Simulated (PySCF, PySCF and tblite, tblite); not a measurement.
# C₃H₆BF₃Si: a path driven as rotation about a bond, and NMR exchange

How fast is rotation about a bond in C₃H₆BF₃Si (`BC(=C)[Si](F)(F)CF`), and when do the exchanging lines merge?

Computed with tblite 0.8.0 (tight binding) and PySCF 2.14.0 (DFT, with response routines of our own); each step states its level. Atoms count from 0 throughout.

## (1) The starting structure

14 atoms, charge 0, multiplicity 1; geometry from: force field or distance geometry start.

Bonds of the start (Å): B0–C1 1.56, B0–H8 1.19, B0–H9 1.18, C1–C2 1.33, C1–Si3 1.86, C2–H10 1.10, C2–H11 1.08, C6–F7 1.38, C6–H12 1.12, C6–H13 1.11, Si3–C6 1.87, Si3–F4 1.69, Si3–F5 1.68.

## (2) GFN2-xTB relaxation, start minimum

Job settings and geometry (Å):

```
{"job": {"xc": "GFN2-xTB", "basis": "xTB", "kind": "relax"}, "charge": 0, "multiplicity": 1}
B     -1.851200     0.812000     0.567400
C     -0.798700     0.267300    -0.451800
C     -1.159500    -0.466200    -1.498200
Si     1.001000     0.559400    -0.103100
F      1.200400     2.037900     0.682100
F      1.867300     0.553700    -1.541900
C      1.643000    -0.804200     1.009500
F      1.500500    -2.022000     0.385000
H     -3.007400     0.619700     0.390900
H     -1.523700     1.422300     1.526600
H     -2.220300    -0.664400    -1.705900
H     -0.435200    -0.873900    -2.184500
H      1.063100    -0.809600     1.972500
H      2.720000    -0.632300     1.228000
```

On the command line:

```console
$ OMP_NUM_THREADS=1 python ens_run.py task.json out
```

The driver reads the study from task.json and runs its stages one after another.

Output:

```text
step      E/eV     max force
  0    -726.20220    2.089
  1    -726.35802    1.093
  2    -726.41016    1.023
  3    -726.43224    0.655
  4    -726.45600    0.388
  5    -726.46405    0.376
  6    -726.47868    0.253
  7    -726.48853    0.237
  8    -726.49689    0.247
  9    -726.50041    0.158
 10    -726.50243    0.108
 11    -726.50436    0.105
 12    -726.50611    0.119
 13    -726.50725    0.090
 14    -726.50804    0.084
 15    -726.50888    0.087
 16    -726.50991    0.102
 17    -726.51089    0.091
 18    -726.51168    0.071
 19    -726.51246    0.082
 20    -726.51350    0.101
 21    -726.51499    0.150
 22    -726.51689    0.151
 23    -726.51877    0.118
 24    -726.52003    0.072
 25    -726.52081    0.081
 26    -726.52158    0.099
 27    -726.52240    0.094
 28    -726.52319    0.081
 29    -726.52391    0.071
 30    -726.52466    0.072
 31    -726.52557    0.087
 32    -726.52667    0.089
 33    -726.52771    0.072
 34    -726.52849    0.075
 35    -726.52925    0.079
 36    -726.53023    0.090
 37    -726.53136    0.085
 38    -726.53233    0.079
 39    -726.53294    0.049
 40    -726.53325    0.032
 41    -726.53341    0.025
 42    -726.53350    0.023
 43    -726.53357    0.021
 44    -726.53365    0.027
 45    -726.53377    0.032
 46    -726.53390    0.029
 47    -726.53406    0.033
 48    -726.53431    0.043
 49    -726.53480    0.065
 50    -726.53547    0.081
 51    -726.53619    0.070
 52    -726.53680    0.049
 53    -726.53722    0.055
 54    -726.53769    0.066
 55    -726.53875    0.082
 56    -726.53876    0.192
 57    -726.54173    0.131
 58    -726.54321    0.109
 59    -726.54391    0.101
 60    -726.54470    0.068
 61    -726.54548    0.059
 62    -726.54587    0.053
 63    -726.54622    0.033
 64    -726.54634    0.033
 65    -726.54645    0.029
 66    -726.54657    0.023
 67    -726.54667    0.031
 68    -726.54674    0.030
 69    -726.54682    0.027
 70    -726.54693    0.027
 71    -726.54705    0.025
 72    -726.54712    0.017
 73    -726.54716    0.011
 74    -726.54718    0.009
 75    -726.54719    0.008
 76    -726.54720    0.006
 77    -726.54721    0.005
 78    -726.54721    0.006
 79    -726.54721    0.005
 80    -726.54722    0.005
 81    -726.54723    0.005
 82    -726.54724    0.008
 83    -726.54726    0.008
 84    -726.54727    0.009
 85    -726.54728    0.008
 86    -726.54730    0.009
 87    -726.54732    0.013
 88    -726.54735    0.015
 89    -726.54737    0.013
 90    -726.54741    0.013
 91    -726.54745    0.014
 92    -726.54749    0.015
 93    -726.54753    0.016
 94    -726.54756    0.015
 95    -726.54759    0.014
 96    -726.54762    0.015
 97    -726.54766    0.023
 98    -726.54773    0.031
 99    -726.54782    0.030
100    -726.54791    0.025
101    -726.54801    0.019
102    -726.54808    0.016
103    -726.54814    0.019
104    -726.54821    0.019
105    -726.54828    0.026
106    -726.54836    0.027
107    -726.54842    0.021
108    -726.54847    0.021
109    -726.54852    0.020
110    -726.54859    0.023
111    -726.54867    0.024
112    -726.54875    0.025
113    -726.54882    0.021
114    -726.54889    0.021
115    -726.54895    0.021
116    -726.54899    0.016
117    -726.54903    0.012
118    -726.54905    0.012
119    -726.54907    0.010
120    -726.54908    0.007
121    -726.54909    0.008
122    -726.54911    0.011
123    -726.54912    0.012
124    -726.54914    0.011
125    -726.54915    0.007
126    -726.54916    0.006
127    -726.54916    0.008
128    -726.54917    0.010
129    -726.54918    0.010
130    -726.54920    0.008
131    -726.54921    0.008
132    -726.54921    0.008
133    -726.54922    0.008
134    -726.54923    0.005
135    -726.54924    0.005
136    -726.54924    0.005
137    -726.54924    0.007
138    -726.54925    0.007
139    -726.54925    0.004
140    -726.54925    0.004
141    -726.54925    0.005
142    -726.54926    0.005
143    -726.54926    0.005
144    -726.54926    0.005
145    -726.54927    0.006
146    -726.54927    0.006
147    -726.54928    0.007
148    -726.54929    0.007
149    -726.54930    0.009
150    -726.54931    0.008
151    -726.54932    0.007
152    -726.54933    0.008
153    -726.54933    0.009
154    -726.54934    0.008
155    -726.54935    0.008
156    -726.54936    0.008
157    -726.54937    0.008
158    -726.54939    0.009
159    -726.54940    0.009
160    -726.54941    0.007
161    -726.54942    0.019
162    -726.54943    0.011
163    -726.54945    0.011
164    -726.54947    0.014
165    -726.54949    0.015
166    -726.54952    0.014
167    -726.54955    0.011
168    -726.54958    0.013
169    -726.54960    0.011
170    -726.54961    0.007
171    -726.54962    0.005
172    -726.54962    0.004
173    -726.54962    0.004
174    -726.54962    0.005
175    -726.54963    0.004
176    -726.54963    0.002
```

Relaxing gained 0.347 eV and moved the atoms by 0.44 Å on average (rms).

## (3) Relaxed scan, rotation

Job settings and geometry (Å):

```
{"job": {"xc": "GFN2-xTB", "basis": "xTB", "coordinate": [["t", [8, 0, 1, 2], 0.25], ["t", [8, 0, 1, 3], 0.25], ["t", [9, 0, 1, 2], 0.25], ["t", [9, 0, 1, 3], 0.25]], "kind": "drive"}, "charge": 0, "multiplicity": 1}
B     -1.918472     0.595762     0.588788
C     -0.859895     0.248165    -0.493323
C     -1.233412    -0.279603    -1.669712
Si     0.969027     0.481268    -0.132547
F      1.309306     1.965299     0.386759
F      1.845622     0.428064    -1.477570
C      1.742324    -0.702034     1.152304
F      1.159019    -1.953928     1.114211
H     -3.012281     0.846446     0.266967
H     -1.622949     0.595764     1.718618
H     -2.274162    -0.447222    -1.900774
H     -0.527240    -0.584810    -2.427426
H      1.611458    -0.336319     2.174142
H      2.810978    -0.857324     0.976154
```

Output:

```text
point  coordinate     E/eV
  0     79.800     -726.54732
  1     94.700     -726.54300
  2    109.700     -726.53772
  3    124.700     -726.53285
  4    139.700     -726.52715
  5    154.800     -726.52617
  6    169.800     -726.52785
  7    184.800     -726.53136
  8    199.800     -726.53549
  9    214.800     -726.53883
 10    229.800     -726.54395
 11    244.800     -726.54678
```

The highest point is number 5, 0.5 kcal/mol above the first.

## (4) Nudged elastic band, leg 1

Changed since step 3:

```diff
@@ -1,2 +1,2 @@
-{"job": {"xc": "GFN2-xTB", "basis": "xTB", "coordinate": [["t", [8, 0, 1, 2], 0.25], ["t", [8, 0, 1, 3], 0.25], ["t", [9, 0, 1, 2], 0.25], ["t", [9, 0, 1, 3], 0.25]], "kind": "drive"}, "charge": 0, "multiplicity": 1}
+{"job": {"xc": "GFN2-xTB", "basis": "xTB", "kind": "neb"}, "charge": 0, "multiplicity": 1}
 B     -1.918472     0.595762     0.588788
```

Output:

```text
image   E - E0 / eV
  0       0.0000
  1       0.0103
  2       0.0233
  3       0.0227
  4       0.0145
  5       0.0060
  6       0.0002
```

The highest point is number 2, 0.5 kcal/mol above the first.

## (5) Saddle search, leg 1

Job settings and geometry (Å):

```
{"job": {"xc": "GFN2-xTB", "basis": "xTB", "kind": "saddle"}, "charge": 0, "multiplicity": 1}
B     -1.907196     0.551282     0.587533
C     -0.874577     0.221261    -0.522803
C     -1.238915    -0.131297    -1.762233
Si     0.956724     0.402214    -0.131801
F      1.339154     1.879028     0.379209
F      1.839255     0.316456    -1.471562
C      1.726853    -0.765770     1.169510
F      1.137600    -2.014361     1.180817
H     -2.779245    -0.188642     0.821381
H     -1.803042     1.551895     1.181795
H     -2.279264    -0.197560    -2.041072
H     -0.528239    -0.322408    -2.551342
H      1.620352    -0.369975     2.183934
H      2.790540    -0.932125     0.976635
```

Output:

```text
step      E/eV     max force
  0    -726.52637   0.0324
  1    -726.52805   0.0956
  2    -726.52724   0.0309
  3    -726.52836   0.0321
  4    -726.52891   0.0704
  5    -726.52864   0.0146
  6    -726.52897   0.0161
  7    -726.52916   0.0260
  8    -726.52924   0.0292
  9    -726.52925   0.0292
 10    -726.52919   0.0457
 11    -726.52938   0.0373
 12    -726.52959   0.0702
 13    -726.52956   0.0230
 14    -726.52981   0.0311
 15    -726.53012   0.0402
 16    -726.53044   0.0289
 17    -726.53093   0.0563
 18    -726.53142   0.0822
 19    -726.53160   0.0624
 20    -726.53242   0.0404
 21    -726.53299   0.1167
 22    -726.53258   0.0124
 23    -726.53302   0.0286
 24    -726.53315   0.0669
 25    -726.53297   0.0205
 26    -726.53295   0.0155
 27    -726.53290   0.0369
 28    -726.53290   0.0110
 29    -726.53278   0.0135
 30    -726.53270   0.0171
 31    -726.53272   0.0135
 32    -726.53274   0.0212
 33    -726.53270   0.0237
 34    -726.53277   0.0328
 35    -726.53294   0.0474
 36    -726.53321   0.0394
 37    -726.53360   0.0556
 38    -726.53411   0.0744
 39    -726.53474   0.0646
 40    -726.53502   0.1165
 41    -726.53523   0.0338
 42    -726.53607   0.0326
 43    -726.53724   0.0494
 44    -726.53823   0.0525
 45    -726.53905   0.0526
 46    -726.54001   0.0409
 47    -726.54042   0.0958
 48    -726.54038   0.0214
 49    -726.54074   0.0285
 50    -726.54104   0.0424
 51    -726.54137   0.0333
 52    -726.54162   0.0625
 53    -726.54156   0.0191
 54    -726.54177   0.0270
 55    -726.54192   0.0278
 56    -726.54212   0.0199
 57    -726.54238   0.0333
 58    -726.54269   0.0292
 59    -726.54269   0.0529
 60    -726.54266   0.0863
 61    -726.54254   0.0426
 62    -726.54214   0.0698
 63    -726.54177   0.0433
 64    -726.54112   0.1040
 65    -726.54189   0.0359
 66    -726.54190   0.0179
 67    -726.54055   0.1672
 68    -726.54187   0.0105
 69    -726.54179   0.0185
 70    -726.54170   0.0320
lowest wavenumbers (cm-1): 12.9 30.3 68.1 83.1 116.2 166.3
```

The run did not converge, so its numbers are no properties of the molecule.

Point group C1; 0 imaginary modes.

## (6) Saddle search, leg 1

Job settings and geometry (Å):

```
{"job": {"xc": "GFN2-xTB", "basis": "xTB", "kind": "saddle"}, "charge": 0, "multiplicity": 1}
B     -1.845622     0.536645     0.619177
C     -0.880212     0.241219    -0.555048
C     -1.229375    -0.107260    -1.796712
Si     0.947611     0.417584    -0.142873
F      1.324263     1.888562     0.389782
F      1.853731     0.343750    -1.466265
C      1.668232    -0.776898     1.162344
F      1.026959    -1.999790     1.166595
H     -2.509696    -0.316290     1.061695
H     -1.876028     1.612570     1.075043
H     -2.265630    -0.170862    -2.090365
H     -0.507440    -0.307299    -2.572872
H      1.567241    -0.376775     2.175515
H      2.725968    -0.985156     0.973983
```

Output:

```text
step      E/eV     max force
  0    -726.52617   0.0294
  1    -726.52749   0.1105
  2    -726.52708   0.0243
  3    -726.52781   0.0475
  4    -726.52810   0.1201
  5    -726.52814   0.0137
  6    -726.52850   0.0186
  7    -726.52884   0.0324
  8    -726.52919   0.0364
  9    -726.52955   0.0350
 10    -726.53001   0.0488
 11    -726.53052   0.0397
 12    -726.53105   0.0835
 13    -726.53082   0.0233
 14    -726.53119   0.0372
 15    -726.53156   0.0463
 16    -726.53199   0.0300
 17    -726.53247   0.0634
 18    -726.53223   0.0167
 19    -726.53251   0.0166
 20    -726.53285   0.0327
 21    -726.53323   0.0228
 22    -726.53365   0.0407
 23    -726.53408   0.0430
 24    -726.53449   0.0769
 25    -726.53498   0.0755
 26    -726.53590   0.0513
 27    -726.53653   0.1519
 28    -726.53649   0.0220
 29    -726.53720   0.0479
 30    -726.53682   0.0073
 31    -726.53711   0.0091
 32    -726.53741   0.0126
 33    -726.53763   0.0146
 34    -726.53792   0.0317
 35    -726.53814   0.0156
 36    -726.53843   0.0177
 37    -726.53869   0.0294
 38    -726.53873   0.0441
 39    -726.53900   0.0150
 40    -726.53971   0.0543
 41    -726.53916   0.0077
 42    -726.53942   0.0114
 43    -726.53957   0.0190
 44    -726.53965   0.0267
 45    -726.53972   0.0297
 46    -726.53985   0.0209
 47    -726.54002   0.0322
 48    -726.54018   0.0340
 49    -726.54028   0.0319
 50    -726.54020   0.0886
 51    -726.54037   0.0224
 52    -726.54048   0.0245
 53    -726.54059   0.0273
 54    -726.54070   0.0278
 55    -726.54080   0.0285
 56    -726.54091   0.0229
 57    -726.54103   0.0354
 58    -726.54114   0.0453
 59    -726.54123   0.0390
 60    -726.54125   0.0700
 61    -726.54154   0.0088
 62    -726.54153   0.0050
 63    -726.54140   0.0650
 64    -726.54154   0.0090
 65    -726.54156   0.0084
 66    -726.54158   0.0078
 67    -726.54158   0.0086
 68    -726.54158   0.0156
 69    -726.54158   0.0054
 70    -726.54158   0.0014
lowest wavenumbers (cm-1): -22.5 23.3 66.5 86.3 116.6 165.2
```

Point group C1; 1 imaginary mode, 22i cm⁻¹, carried by F7, C6, H13, H12. It was not shown to link both ends.

## (7) Shieldings, start: BP86/pcSseg-1

Job settings and geometry (Å):

```
{"job": {"kind": "nmr", "xc": "BP86", "basis": "pcSseg-1", "pop": false}, "charge": 0, "multiplicity": 1}
B     -1.918472     0.595762     0.588788
C     -0.859895     0.248165    -0.493323
C     -1.233412    -0.279603    -1.669712
Si     0.969027     0.481268    -0.132547
F      1.309306     1.965299     0.386759
F      1.845622     0.428064    -1.477570
C      1.742324    -0.702034     1.152304
F      1.159019    -1.953928     1.114211
H     -3.012281     0.846446     0.266967
H     -1.622949     0.595764     1.718618
H     -2.274162    -0.447222    -1.900774
H     -0.527240    -0.584810    -2.427426
H      1.611458    -0.336319     2.174142
H      2.810978    -0.857324     0.976154
```

Output:

```text
coarse grid: 12952 points
cycle   1  E = -731.6129581025  dE =  6.244e-01  |g| = 9.446e-01  |ddm| = 3.431e+00
cycle   2  E = -731.2622158287  dE =  3.507e-01  |g| = 1.783e+00  |ddm| = 1.886e+00
cycle   3  E = -731.7616085068  dE = -4.994e-01  |g| = 1.680e-01  |ddm| = 1.288e+00
cycle   4  E = -731.7676905993  dE = -6.082e-03  |g| = 5.633e-02  |ddm| = 1.759e-01
cycle   5  E = -731.7683831549  dE = -6.926e-04  |g| = 1.642e-02  |ddm| = 5.899e-02
cycle   6  E = -731.7684279893  dE = -4.483e-05  |g| = 1.177e-02  |ddm| = 2.384e-02
cycle   7  E = -731.7684654014  dE = -3.741e-05  |g| = 2.915e-03  |ddm| = 9.695e-03
cycle   8  E = -731.7684672836  dE = -1.882e-06  |g| = 7.444e-04  |ddm| = 2.525e-03
final grid: 123808 points
cycle   9  E = -731.8503921371  dE = -5.463e-05  |g| = 7.500e-03  |ddm| = 2.312e-02
cycle  10  E = -731.8503783132  dE =  1.382e-05  |g| = 1.136e-02  |ddm| = 1.291e-02
cycle  11  E = -731.8504023562  dE = -2.404e-05  |g| = 2.044e-03  |ddm| = 7.929e-03
cycle  12  E = -731.8504031936  dE = -8.374e-07  |g| = 8.253e-04  |ddm| = 2.230e-03
cycle  13  E = -731.8504033870  dE = -1.934e-07  |g| = 2.369e-04  |ddm| = 7.245e-04
cycle  14  E = -731.8504033993  dE = -1.237e-08  |g| = 5.350e-05  |ddm| = 1.936e-04
cycle  15  E = -731.8504033999  dE = -5.389e-10  |g| = 1.426e-05  |ddm| = 5.885e-05
converged SCF energy = -731.8504033999

GIAO shielding tensors (ppm)
atom      isotropic    diamagn.    paramagn.     s11        s22        s33       span
  0 B       20.368     193.282    -172.914    -34.996    -26.440    122.540    157.536
  1 C       23.237     264.560    -241.323    -74.962    -22.504    167.176    242.138
  2 C       14.450     253.220    -238.770    -96.493    -14.934    154.779    251.271
  3 Si     346.926     879.596    -532.670    299.855    360.579    380.344     80.489
  4 F      310.894     469.013    -158.120    243.850    329.060    359.771    115.921
  5 F      319.620     470.622    -151.003    259.103    334.236    365.519    106.416
  6 C      100.536     249.740    -149.205     57.798     74.601    169.207    111.409
  7 F      472.286     475.136      -2.850    414.224    494.278    508.357     94.133
  8 H       24.324      30.021      -5.697     18.464     26.740     27.768      9.304
  9 H       24.333      30.778      -6.445     17.412     27.025     28.561     11.150
 10 H       24.365      29.993      -5.628     21.402     24.425     27.269      5.867
 11 H       24.191      31.139      -6.948     19.661     23.871     29.042      9.381
 12 H       26.439      29.625      -3.185     22.759     26.442     30.116      7.357
 13 H       26.422      27.876      -1.454     22.786     26.374     30.107      7.321
```

Run time: 24 s. Hardware: 1 thread of Arm Neoverse V2, shared host; peak memory 0.67 GiB.

In short: HOMO -7.18 eV, LUMO -3.60 eV; dipole 1.09 D.

(Continued in part 2 of 2.)
